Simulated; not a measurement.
# ZnPt3: the cost of one run

Computed with an electronic-structure code (DFT PBE, scalar-relativistic, plane waves, PAW, unless a step's input says otherwise).

1 further run of the same task is left out (set aside as unsound or not needed).

## 1. Starting point

Symmetry: Pm-3m, No. 221, cubic system. Conventional cell: a = 3.929 Å, b = 3.929 Å, c = 3.929 Å, α = 90.00°, β = 90.00°, γ = 90.00°. Zn (site symmetry m-3m) is surrounded by 12 Pt at 2.78 Å. Around Pt (site symmetry 4/mmm) lie 4 Zn at 2.78 Å and 8 Pt at 2.78 Å.

Structure file:

```
Zn Pt
1.0
     3.92891    0.00000    0.00000
     0.00000    3.92891    0.00000
     0.00000    0.00000    3.92891
Zn Pt
1 3
Direct
  0.00000 0.00000 0.00000
  0.00000 0.50000 0.50000
  0.50000 0.00000 0.50000
  0.50000 0.50000 0.00000
```

It is the result of an earlier relaxation at this level (volume 15.16 Å³/atom; gap on the mesh: none (metal)).

## 2. Level of theory: HSE06

input.yaml

```yaml
crystal:
  lattice:
    - [3.9289086101, 0.0, 0.0]
    - [0.0, 3.9289086101, 0.0]
    - [0.0, 0.0, 3.9289086101]
  atoms:
    - { symbol: Zn, position: [0.0, 0.0, 0.0] }
    - { symbol: Pt, position: [0.0, 0.5, 0.5] }
    - { symbol: Pt, position: [0.5, 0.0, 0.5] }
    - { symbol: Pt, position: [0.5, 0.5, 0.0] }
basis:
  ecutwfc: 420
kpoints:
  mp_grid: { grid: [6, 6, 6] }
  band_path:
    path:
      - [[0.0, 0.0, 0.0], [0.0, 0.5, 0.0], [0.5, 0.5, 0.0], [0.0, 0.0, 0.0], [0.5, 0.5, 0.5], [0.0, 0.5, 0.0]]
      - [[0.5, 0.5, 0.5], [0.5, 0.5, 0.0]]
    npoints: 4
hamiltonian:
  xc: hse06
scf:
  occupations: { method: gaussian, width: 0.1 }
output:
  forces: true
  stress: true
  eigenvalues: true
  populations: true
  dos: { projected: true, de: 0.02 }
  bader: false
  write_density: true
  write_potential: true
  elf: true
  volumetric_format: npy
```

The run is started by

```console
$ dft run input.yaml --threads 2 --pin off --max-ram 5120MiB --backend cpu --events-out ev --progress --plain --runs-dir out
```

Q: Estimate wall time and peak memory on 2 threads of Intel Xeon 6975P-C (Granite Rapids), shared host.

About 4 min, with a peak of 2.4 GiB.
